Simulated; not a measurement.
# Ga2H: a trial structure relaxed, part 3 of 3

Aim: relax a trial structure of Ga2H and see where it ends.

DFT PBE, scalar-relativistic, plane waves, PAW.

**4. Final relaxation**

The end of the coarse run is made exact in the group found at a tolerance of 0.06 Å and reduced to its primitive cell.

File input.yaml:

```yaml
crystal:
  lattice:
    - [2.8450275033, 1.6425773949, 3.2407269755]
    - [-2.8450275033, 1.6425773949, 3.2407269755]
    - [0.0, -3.2851547897, 3.2407269755]
  atoms:
    - { symbol: Ga, position: [0.0, 0.0, 0.0] }
    - { symbol: Ga, position: [0.5, 0.5, 0.0] }
    - { symbol: Ga, position: [0.0, 0.5, 0.5] }
    - { symbol: Ga, position: [0.5, 0.0, 0.5] }
    - { symbol: H, position: [0.8152697476, 0.8152697476, 0.8152697476] }
    - { symbol: H, position: [0.1847302524, 0.1847302524, 0.1847302524] }
basis:
  ecutwfc: 420
kpoints:
  mp_grid: { grid: [12, 12, 12] }
hamiltonian:
  xc: pbe
scf:
  occupations: { method: gaussian, width: 0.1 }
output:
  forces: true
  stress: true
  eigenvalues: true
relax:
  adjacent_minimum: "off"
  f_tol: 0.01
  max_steps: 80
  cell: { stress_tol: 0.05 }
```

Run with:

```console
$ dft run input.yaml --threads 1 --pin off --max-ram 2560MiB --backend cpu --events-out ev --progress --plain --runs-dir out
```

The log of the run:

```text
Warning: RAYON_NUM_THREADS=1 ignored (pool sized by the plan → 1); use --threads N
Engine: dft, x86_64-unknown-linux-gnu
Pseudopotentials: kind: paw
Pseudopotential: Ga, paw, valence charge 13, recommended cutoff 420 eV (normal), Ga.paw
Pseudopotential: H, paw, valence charge 1, recommended cutoff 420 eV (normal), H.paw
Functional definition: PBE
  parameter kappa = 0.804
  parameter beta = 0.06672455060314922
  exchange = pbe_x(kappa = kappa, mu = beta*pi^2/3)
  correlation = pbe_c(beta = beta)
Crystal: 6 atoms, lattice volume = 90.867 Å³
Basis set: ecut = 420 eV, 1781 PW (Γ), exchange–correlation on 64×64×64 points (8 copies of the dense FFT grid, shifted against one another)
Bands: 33, of which v1, the nominal top of the filled ones, is band 27 counted from 1 (26 counted from 0)
Symmetry: 12 space group operations
Space group: R-3m (ITA 166), of the structure as read, at distance tolerance 4.5e-5 Å
k-points: 189 of 1728
Non-local potential: Ga, projectors of the file, l = 0: 2, l = 1: 2, l = 2: 3, l = 3: 1
Non-local potential: H, projectors of the file, l = 0: 2, l = 1: 1
PAW form: soft (Blöchl's): semilocal exchange-correlation on the pseudo side does not see the compensation charge
PAW one-centre angular grid: Ga, 590 points (default); XC on 64 Gauss nodes
PAW one-centre angular grid: H, 110 points (default); XC on 64 Gauss nodes
Initial density: superposition of atomic densities (neutral atoms: chi_scale 0, normalization atom), corrected by the library's trained network
Initial wavefunctions: pseudopotential atomic-orbital guess
Functional: x = pbe(κ = 0.804, μ = 0.2195149727645171), c = pbe(β = 0.06672455060314922)
SCF iter   1: F=—  HF=-15162.094548 eV  |F-HF|=—  |Δ(HF+E_count)|=         —  Δρ=1.60e-3  dr2=2.71e-3  ethr=1.77e-3  ⟨swp⟩=5.8  Hψ=24031  notcnv=0  defer=3
preconditioner: auto → Kerker (q_TF=auto, 2.502 Å⁻¹)  [metal: Δε(μ)=0.005 eV  Ē_g=15.189 eV  σ=0.100 eV  W_gap=0.03  n_scr=20 (ndim 8)  ℏωp=28.6 eV  f_vac=0.000  D(μ)=1.80/eV (n_scr^D=12)]
SCF iter   2: F=—  HF=-15162.092539 eV  |F-HF|=—  |Δ(HF+E_count)|=   2.01e-3  Δρ=1.06e-3  dr2=1.37e-3  ethr=5.01e-6  ⟨swp⟩=1.1  Hψ=7838  notcnv=0  defer=5
SCF iter   3: F=—  HF=-15162.092713 eV  |F-HF|=—  |Δ(HF+E_count)|=   1.73e-4  Δρ=5.99e-4  dr2=2.09e-4  ethr=2.53e-6  ⟨swp⟩=2.0  Hψ=11144  notcnv=0  defer=5
SCF iter   4: F=—  HF=-15162.092506 eV  |F-HF|=—  |Δ(HF+E_count)|=   2.06e-4  Δρ=2.09e-4  dr2=3.47e-5  ethr=3.87e-7  ⟨swp⟩=2.0  Hψ=10643  notcnv=0  defer=5
SCF iter   5: F=—  HF=-15162.092481 eV  |F-HF|=—  |Δ(HF+E_count)|=   2.53e-5  Δρ=6.45e-5  dr2=5.52e-6  ethr=6.43e-8  ⟨swp⟩=2.0  Hψ=11054  notcnv=0  defer=5
SCF iter   6: F=—  HF=-15162.092482 eV  |F-HF|=—  |Δ(HF+E_count)|=   1.56e-6  Δρ=4.88e-5  dr2=2.11e-6  ethr=1.02e-8  ⟨swp⟩=2.0  Hψ=11123  notcnv=0  defer=5
SCF iter   7: F=—  HF=-15162.092481 eV  |F-HF|=—  |Δ(HF+E_count)|=   1.74e-6  Δρ=2.03e-5  dr2=3.88e-7  ethr=3.91e-9  ⟨swp⟩=2.0  Hψ=11124  notcnv=0  defer=5
SCF iter   8: F=-15162.092481 eV  HF=-15162.092481 eV  |F-HF|=3.89e-8  |Δ(HF+E_count)|=   8.59e-8  Δρ=8.16e-6  dr2=4.56e-8  ethr=1.85e-10  ⟨swp⟩=6.8  Hψ=25381  notcnv=0
SCF 1 converged in 8 iterations: F = -15162.092481 eV  dr2 = 4.56e-8
relax step   1: F+E_penalty+E_count = -15162.09248073 eV  Δ(F+E_penalty+E_count) = +0.000e0 eV  max|allowed force component| = 1.147e-2 eV/Å  Δτ_max = 0.0000 Å  P = +0.265 GPa  Ω = 90.867 Å³  (8 SCF iters, dr2 threshold 1.00e-7 eV, accepted)
Crystal: 6 atoms, lattice volume = 91.604 Å³
Basis set: ecut = 420 eV, 1793 PW (Γ), exchange–correlation on 64×64×64 points (8 copies of the dense FFT grid, shifted against one another)
Initial density: handed on by an earlier stage of this run
Initial wavefunctions: those handed on with the density
iter 1 solved again at ethr=2.83e-7 eV; its pass at ethr=3.10e-3 eV (dr2=1.53e-4 eV) is discarded
SCF iter   1: F=—  HF=-15162.093026 eV  |F-HF|=—  |Δ(HF+E_count)|=         —  Δρ=4.54e-4  dr2=1.76e-4  ethr=2.83e-7  ⟨swp⟩=2.2  Hψ=30276  notcnv=0
preconditioner: auto → Kerker (q_TF=auto, 2.498 Å⁻¹)  [metal: Δε(μ)=0.010 eV  Ē_g=15.181 eV  σ=0.100 eV  W_gap=0.06  n_scr=20 (ndim 8)  ℏωp=28.5 eV  f_vac=0.000  D(μ)=1.77/eV (n_scr^D=12)]
SCF iter   2: F=—  HF=-15162.092967 eV  |F-HF|=—  |Δ(HF+E_count)|=   5.82e-5  Δρ=2.53e-4  dr2=5.81e-5  ethr=2.83e-7  ⟨swp⟩=2.0  Hψ=6700  notcnv=0
SCF iter   3: F=—  HF=-15162.092958 eV  |F-HF|=—  |Δ(HF+E_count)|=   9.57e-6  Δρ=8.29e-5  dr2=6.46e-6  ethr=1.08e-7  ⟨swp⟩=2.0  Hψ=11081  notcnv=0
SCF iter   4: F=—  HF=-15162.092953 eV  |F-HF|=—  |Δ(HF+E_count)|=   4.63e-6  Δρ=3.33e-5  dr2=1.22e-6  ethr=1.20e-8  ⟨swp⟩=2.0  Hψ=11356  notcnv=0
SCF iter   5: F=-15162.092953 eV  HF=-15162.092953 eV  |F-HF|=5.13e-8  |Δ(HF+E_count)|=   1.73e-7  Δρ=8.57e-6  dr2=8.63e-8  ethr=1.02e-9  ⟨swp⟩=5.2  Hψ=26798  notcnv=0
SCF 2 converged in 5 iterations: F = -15162.092953 eV  dr2 = 8.63e-8
relax step   2: F+E_penalty+E_count = -15162.09295335 eV  Δ(F+E_penalty+E_count) = -4.726e-4 eV  max|allowed force component| = 1.247e-2 eV/Å  Δτ_max = 0.0062 Å  P = -0.070 GPa  Ω = 91.604 Å³  energy of the carried Pulay correction = -3.799e-4 eV  (5 SCF iters, dr2 threshold 5.51e-7 eV, accepted)
Crystal: 6 atoms, lattice volume = 91.612 Å³
Basis set: ecut = 420 eV, 1799 PW (Γ), exchange–correlation on 64×64×64 points (8 copies of the dense FFT grid, shifted against one another)
iter 1 solved again at ethr=1.65e-8 eV; its pass at ethr=3.10e-3 eV (dr2=8.90e-6 eV) is discarded
SCF iter   1: F=—  HF=-15162.093185 eV  |F-HF|=—  |Δ(HF+E_count)|=         —  Δρ=1.17e-4  dr2=1.25e-5  ethr=1.65e-8  ⟨swp⟩=2.2  Hψ=29856  notcnv=0
preconditioner: auto → Kerker (q_TF=auto, 2.498 Å⁻¹)  [metal: Δε(μ)=0.013 eV  Ē_g=15.177 eV  σ=0.100 eV  W_gap=0.08  n_scr=20 (ndim 8)  ℏωp=28.5 eV  f_vac=0.000  D(μ)=1.75/eV (n_scr^D=12)]
SCF iter   2: F=—  HF=-15162.093158 eV  |F-HF|=—  |Δ(HF+E_count)|=   2.71e-5  Δρ=7.45e-5  dr2=5.57e-6  ethr=1.65e-8  ⟨swp⟩=1.0  Hψ=6237  notcnv=0
SCF iter   3: F=—  HF=-15162.093157 eV  |F-HF|=—  |Δ(HF+E_count)|=   2.25e-7  Δρ=2.67e-5  dr2=6.85e-7  ethr=1.03e-8  ⟨swp⟩=2.0  Hψ=11095  notcnv=0
SCF iter   4: F=—  HF=-15162.093157 eV  |F-HF|=—  |Δ(HF+E_count)|=   5.40e-7  Δρ=9.46e-6  dr2=1.24e-7  ethr=1.27e-9  ⟨swp⟩=2.0  Hψ=11359  notcnv=0
SCF iter   5: F=-15162.093157 eV  HF=-15162.093157 eV  |F-HF|=6.73e-9  |Δ(HF+E_count)|=   4.86e-9  Δρ=2.68e-6  dr2=7.97e-9  ethr=1.20e-10  ⟨swp⟩=4.0  Hψ=21034  notcnv=0
SCF 3 converged in 5 iterations: F = -15162.093157 eV  dr2 = 7.97e-9
relax step   3: F+E_penalty+E_count = -15162.09315683 eV  Δ(F+E_penalty+E_count) = -2.035e-4 eV  max|allowed force component| = 6.021e-3 eV/Å  Δτ_max = 0.0003 Å  P = -0.062 GPa  Ω = 91.612 Å³  energy of the carried Pulay correction = -3.840e-4 eV  (5 SCF iters, dr2 threshold 6.47e-8 eV, accepted)
Crystal: 6 atoms, lattice volume = 91.573 Å³
iter 1 solved again at ethr=1.33e-7 eV; its pass at ethr=3.10e-3 eV (dr2=7.16e-5 eV) is discarded
SCF iter   1: F=—  HF=-15162.093417 eV  |F-HF|=—  |Δ(HF+E_count)|=         —  Δρ=2.82e-4  dr2=9.10e-5  ethr=1.33e-7  ⟨swp⟩=2.2  Hψ=30333  notcnv=0
preconditioner: auto → Kerker (q_TF=auto, 2.498 Å⁻¹)  [metal: Δε(μ)=0.020 eV  Ē_g=15.182 eV  σ=0.100 eV  W_gap=0.11  n_scr=20 (ndim 8)  ℏωp=28.5 eV  f_vac=0.000  D(μ)=1.72/eV (n_scr^D=12)]
SCF iter   2: F=—  HF=-15162.093385 eV  |F-HF|=—  |Δ(HF+E_count)|=   3.28e-5  Δρ=1.85e-4  dr2=4.21e-5  ethr=1.33e-7  ⟨swp⟩=1.0  Hψ=6237  notcnv=0
SCF iter   3: F=—  HF=-15162.093383 eV  |F-HF|=—  |Δ(HF+E_count)|=   1.18e-6  Δρ=7.23e-5  dr2=4.79e-6  ethr=7.80e-8  ⟨swp⟩=2.0  Hψ=10865  notcnv=0
SCF iter   4: F=—  HF=-15162.093381 eV  |F-HF|=—  |Δ(HF+E_count)|=   2.65e-6  Δρ=2.55e-5  dr2=7.60e-7  ethr=8.88e-9  ⟨swp⟩=2.0  Hψ=11364  notcnv=0
SCF iter   5: F=—  HF=-15162.093381 eV  |F-HF|=—  |Δ(HF+E_count)|=   1.45e-8  Δρ=7.03e-6  dr2=5.43e-8  ethr=1.41e-9  ⟨swp⟩=2.0  Hψ=7585  notcnv=0
SCF iter   6: F=-15162.093381 eV  HF=-15162.093381 eV  |F-HF|=1.09e-8  |Δ(HF+E_count)|=   2.47e-9  Δρ=3.18e-6  dr2=6.00e-9  ethr=7.12e-11  ⟨swp⟩=4.0  Hψ=22408  notcnv=0
SCF 4 converged in 6 iterations: F = -15162.093381 eV  dr2 = 6.00e-9
relax step   4: F+E_penalty+E_count = -15162.09338071 eV  Δ(F+E_penalty+E_count) = -2.239e-4 eV  max|allowed force component| = 2.603e-3 eV/Å  Δτ_max = 0.0042 Å  P = +0.007 GPa  Ω = 91.573 Å³  energy of the carried Pulay correction = -3.640e-4 eV  (6 SCF iters, dr2 threshold 3.84e-8 eV, accepted)
Initial wavefunctions: pseudopotential atomic-orbital guess (no wavefunctions were taken with the density)
iter 1 solved again at ethr=7.00e-8 eV; its pass at ethr=3.10e-3 eV (dr2=3.78e-5 eV) is discarded
SCF iter   1: F=—  HF=-15162.091763 eV  |F-HF|=—  |Δ(HF+E_count)|=         —  Δρ=4.60e-4  dr2=4.23e-6  ethr=7.00e-8  ⟨swp⟩=2.2  Hψ=36788  notcnv=0
preconditioner: auto → Kerker (q_TF=auto, 2.498 Å⁻¹)  [metal: Δε(μ)=0.020 eV  Ē_g=15.183 eV  σ=0.100 eV  W_gap=0.11  n_scr=20 (ndim 8)  ℏωp=28.5 eV  f_vac=0.000  D(μ)=1.72/eV (n_scr^D=12)]
SCF iter   2: F=—  HF=-15162.093225 eV  |F-HF|=—  |Δ(HF+E_count)|=   1.46e-3  Δρ=2.33e-4  dr2=1.08e-6  ethr=7.84e-9  ⟨swp⟩=2.0  Hψ=7559  notcnv=0
SCF iter   3: F=—  HF=-15162.093739 eV  |F-HF|=—  |Δ(HF+E_count)|=   5.14e-4  Δρ=1.15e-5  dr2=1.53e-8  ethr=2.00e-9  ⟨swp⟩=2.1  Hψ=8066  notcnv=0
SCF iter   4: F=—  HF=-15162.093740 eV  |F-HF|=—  |Δ(HF+E_count)|=   9.26e-7  Δρ=1.78e-6  dr2=1.55e-9  ethr=2.84e-11  ⟨swp⟩=2.0  Hψ=11367  notcnv=0
SCF iter   5: F=—  HF=-15162.093740 eV  |F-HF|=—  |Δ(HF+E_count)|=   6.24e-9  Δρ=5.24e-7  dr2=3.11e-10  ethr=2.88e-12  ⟨swp⟩=2.0  Hψ=10080  notcnv=0
SCF iter   6: F=-15162.093740 eV  HF=-15162.093740 eV  |F-HF|=4.73e-11  |Δ(HF+E_count)|=  1.16e-10  Δρ=1.94e-7  dr2=4.99e-11  ethr=1.00e-12  ⟨swp⟩=2.0  Hψ=23163  notcnv=0
SCF 5 converged in 6 iterations: F = -15162.093740 eV  dr2 = 4.99e-11
relax step   5: F+E_penalty+E_count = -15162.09373981 eV  Δ(F+E_penalty+E_count) = -3.591e-4 eV  max|allowed force component| = 2.718e-3 eV/Å  Δτ_max = 0.0000 Å  P = +0.007 GPa  Ω = 91.573 Å³  stress off target by 7.76e-3 GPa  SCF on the basis re-selected at this cell (its energy is not comparable with the rows above)  (6 SCF iters)
basis re-selected at this cell: Δ(F+E_penalty+E_count) = -3.591e-4 eV, ΔP = +0.001 GPa vs the last step (what re-selecting the basis moved, of the pressure what is left beyond the Pulay correction that the steps carried, after the strain that the cell walked since its last selection, with what the two solves' SCF thresholds leave and, on support functions, any second-order correction that the steps lacked; it is no measure of the basis error at this ecutwfc). This SCF's stress stands 7.76e-3 GPa from its target on what of the cell is left free (relax.cell.stress_tol is 5.00e-2 GPa) and its largest allowed force component is 2.72e-3 eV/Å (relax.f_tol is 1.00e-2 eV/Å): within both
SCF converged after 6 iterations
Free energy (F): -15162.093740 eV
Harris-Foulkes:  -15162.093740 eV  (|F-HF|=4.73e-11)
Internal energy: -15162.085150 eV  (E = F + TS)
E sigma→0 (E₀):  -15162.089445 eV
Entropy (-TS):   -0.008589 eV (-1.432 meV/atom)
Fermi energy:    7.794954 eV
--- Per-component energies (eV) ---
  E_band       = -238.843884
  E_kinetic    = 483.677313
  E_local      = -7800.530987  (includes V_loc(G=0)·N_el)
  E_nonlocal   = 1692.226821
  E_hartree    = 3632.364213
  E_xc         = -294.129877
  E_vxc        = -253.983918  (∫ρ·V_xc dr)
  E_paw        = -7943.754011  (= ΣΔE_a)
  E_vpaw       = -1624.959437  (= ΣTr[D̂ρ^β])
  E_aug_tail   = -0.002551  (compensation charges beyond the density's cutoff)
  E_ewald      = -4931.936071
  E_smearing   = -0.008589  (= −TS)
  E_closure    = -0.000000  (closes the sum)
  Σ components = -15162.093740   (vs F -15162.093740, Δ=0.00e0)
--- Forces (eV/Å), atoms counted from 1 ---
  atom   1  Ga     0.00000000     0.00000000     0.00000000
  atom   2  Ga     0.00000000     0.00000000    -0.00000000
  atom   3  Ga    -0.00000000     0.00000000    -0.00000000
  atom   4  Ga     0.00000000     0.00000000     0.00000000
  atom   5  H      0.00000000    -0.00000000    -0.00271757
  atom   6  H     -0.00000000     0.00000000     0.00271757
  max |Σ_I F_I| component: 7.23e-20 eV/Å
--- Stress (GPa, compression-positive) ---
        0.007755       0.000000      -0.000000
        0.000000       0.007755      -0.000000
       -0.000000      -0.000000       0.006147
  P = ⅓ Tr σ = 0.0072 GPa (0.072 kbar)
--- Band table (eV; the first three rows and the last of 189) ---
  k-point 0: bands = ["-7.3549", "-7.3215", "-7.3215", "-7.2900", "-7.2291", "-7.1880", "-7.1880", "-7.1421", "-7.1421", "-7.0233", "-7.0233", "-7.0166", "-6.9824", "-6.9824", "-6.9710", "-6.9689", "-6.9689", "-6.8567", "-6.8567", "-6.8503", "-3.0923", "2.2829", "4.5005", "5.0146", "5.0146", "5.4126", "5.4126", "7.6332", "8.3245", "10.2665", "10.2665", "10.8718", "13.1578"]
  k-point 1: bands = ["-7.3495", "-7.3174", "-7.3150", "-7.2861", "-7.2259", "-7.1855", "-7.1854", "-7.1436", "-7.1374", "-7.0261", "-7.0241", "-7.0177", "-6.9862", "-6.9841", "-6.9742", "-6.9716", "-6.9696", "-6.8622", "-6.8620", "-6.8556", "-3.0413", "2.1416", "4.0950", "4.8369", "4.8467", "5.6769", "6.1823", "7.5013", "8.3590", "10.0491", "10.3731", "10.9052", "13.2973"]
  k-point 2: bands = ["-7.3351", "-7.3043", "-7.2959", "-7.2750", "-7.2169", "-7.1780", "-7.1775", "-7.1474", "-7.1238", "-7.0343", "-7.0283", "-7.0192", "-6.9981", "-6.9900", "-6.9839", "-6.9789", "-6.9712", "-6.8771", "-6.8766", "-6.8704", "-2.8882", "1.6680", "3.6815", "4.6148", "4.8890", "6.1555", "6.6009", "7.8759", "8.4287", "9.5939", "10.2847", "11.2964", "13.4677"]
  k-point 188: bands = ["-7.3281", "-7.3080", "-7.3080", "-7.2617", "-7.2319", "-7.1580", "-7.1580", "-7.1413", "-7.1413", "-7.0437", "-7.0437", "-7.0402", "-7.0234", "-7.0105", "-7.0105", "-6.9658", "-6.9658", "-6.8574", "-6.8574", "-6.8510", "-0.4994", "0.9403", "1.6299", "4.0796", "4.0796", "4.4302", "4.6228", "4.6228", "11.3498", "11.5134", "13.0689", "13.0689", "16.4950"]
--- Relaxed structure (4 steps of the walk, 4 accepted, 1 SCFs on fresh bases) ---
  F+E_penalty+E_count = -15162.09373981 eV   max|allowed force component| = 2.718e-3 eV/Å   (the final SCF, on the basis selected at the relaxed cell)
  cell:  # Å, volume = 91.5732 Å³
    - [2.838975012401411, 1.6390829876494435, 3.279854790890836]
    - [-2.838975012401411, 1.6390829876494435, 3.279854790890836]
    - [-2.0611472548560267e-32, -3.278165975248283, 3.279854790916125]
  atoms:
    - { symbol: Ga, position: [-2.6950282760303094e-20, -2.6950282760303187e-20, -2.6950282760713314e-20] }
    - { symbol: Ga, position: [0.49999999999999994, 0.49999999999999994, 0.0] }
    - { symbol: Ga, position: [0.0, 0.49999999999999994, 0.4999999999999999] }
    - { symbol: Ga, position: [0.49999999999999994, 0.0, 0.4999999999999999] }
    - { symbol: H, position: [0.8162973139190316, 0.8162973139190316, 0.8162973139190316] }
    - { symbol: H, position: [0.1837026860809683, 0.1837026860809683, 0.18370268608096832] }
```

Run time: 42 s. Hardware: 1 thread of AMD EPYC 9R45 (Zen 5), shared host; peak memory 0.72 GiB.

Step by step:

| step | energy from step 1 (eV/cell) | largest force component (eV/Å) | pressure (GPa) | volume (Å³) |
| --- | --- | --- | --- | --- |
| 1 | 0.0000 | 0.0115 | 0.27 | 90.87 |
| 2 | -0.0005 | 0.0125 | -0.07 | 91.60 |
| 3 | -0.0007 | 0.0060 | -0.06 | 91.61 |
| 4 | -0.0009 | 0.0026 | 0.01 | 91.57 |
| 5 | -0.0013 | 0.0027 | 0.01 | 91.57 |

Step 1 is the start. Step 5 repeats the geometry before it on a plane-wave basis chosen anew for that cell, so its energy need not be comparable with the rows above.

Lengths and angles in the start's conventional setting:

|  | before | after | change |
| --- | --- | --- | --- |
| a (Å) | 5.690 | 5.678 | -0.2 % |
| b (Å) | 5.690 | 5.678 | -0.2 % |
| c (Å) | 9.722 | 9.840 | +1.2 % |
| volume (Å³/atom) | 15.14 | 15.26 | +0.8 % |
| shortest distance (Å) | 1.796 | 1.808 | +0.6 % |
| space group (0.01 Å) | R-3m | R-3m | same |

Forces and stress were held to the start's 12 operations: a distortion of lower symmetry was not tested.

**5. What came out**

What follows sums up all 3 parts. Changes of volume or cell count from the first structure of part 1.

| quantity | value |
| --- | --- |
| symmetry at the end (tolerance 0.05 Å) | space group R-3m (No. 166) |
| conventional cell | a = 5.678 Å, b = 5.678 Å, c = 9.840 Å, α = 90.00°, β = 90.00°, γ = 120.00° |
| volume | 15.26 Å³/atom |
| energy over the elements (uncorrected; H, N, O, F and Cl as molecules) | +0.29 eV/atom |
| gap on the mesh | none (metal) |

**Reading.** The space group R-3m (No. 166) is kept, and the volume per atom shrinks by 13.0 % from the first guess. With a positive formation energy it can't be a ground state. No finished test with a distortion of lower symmetry is shown, so the end may be a saddle point.
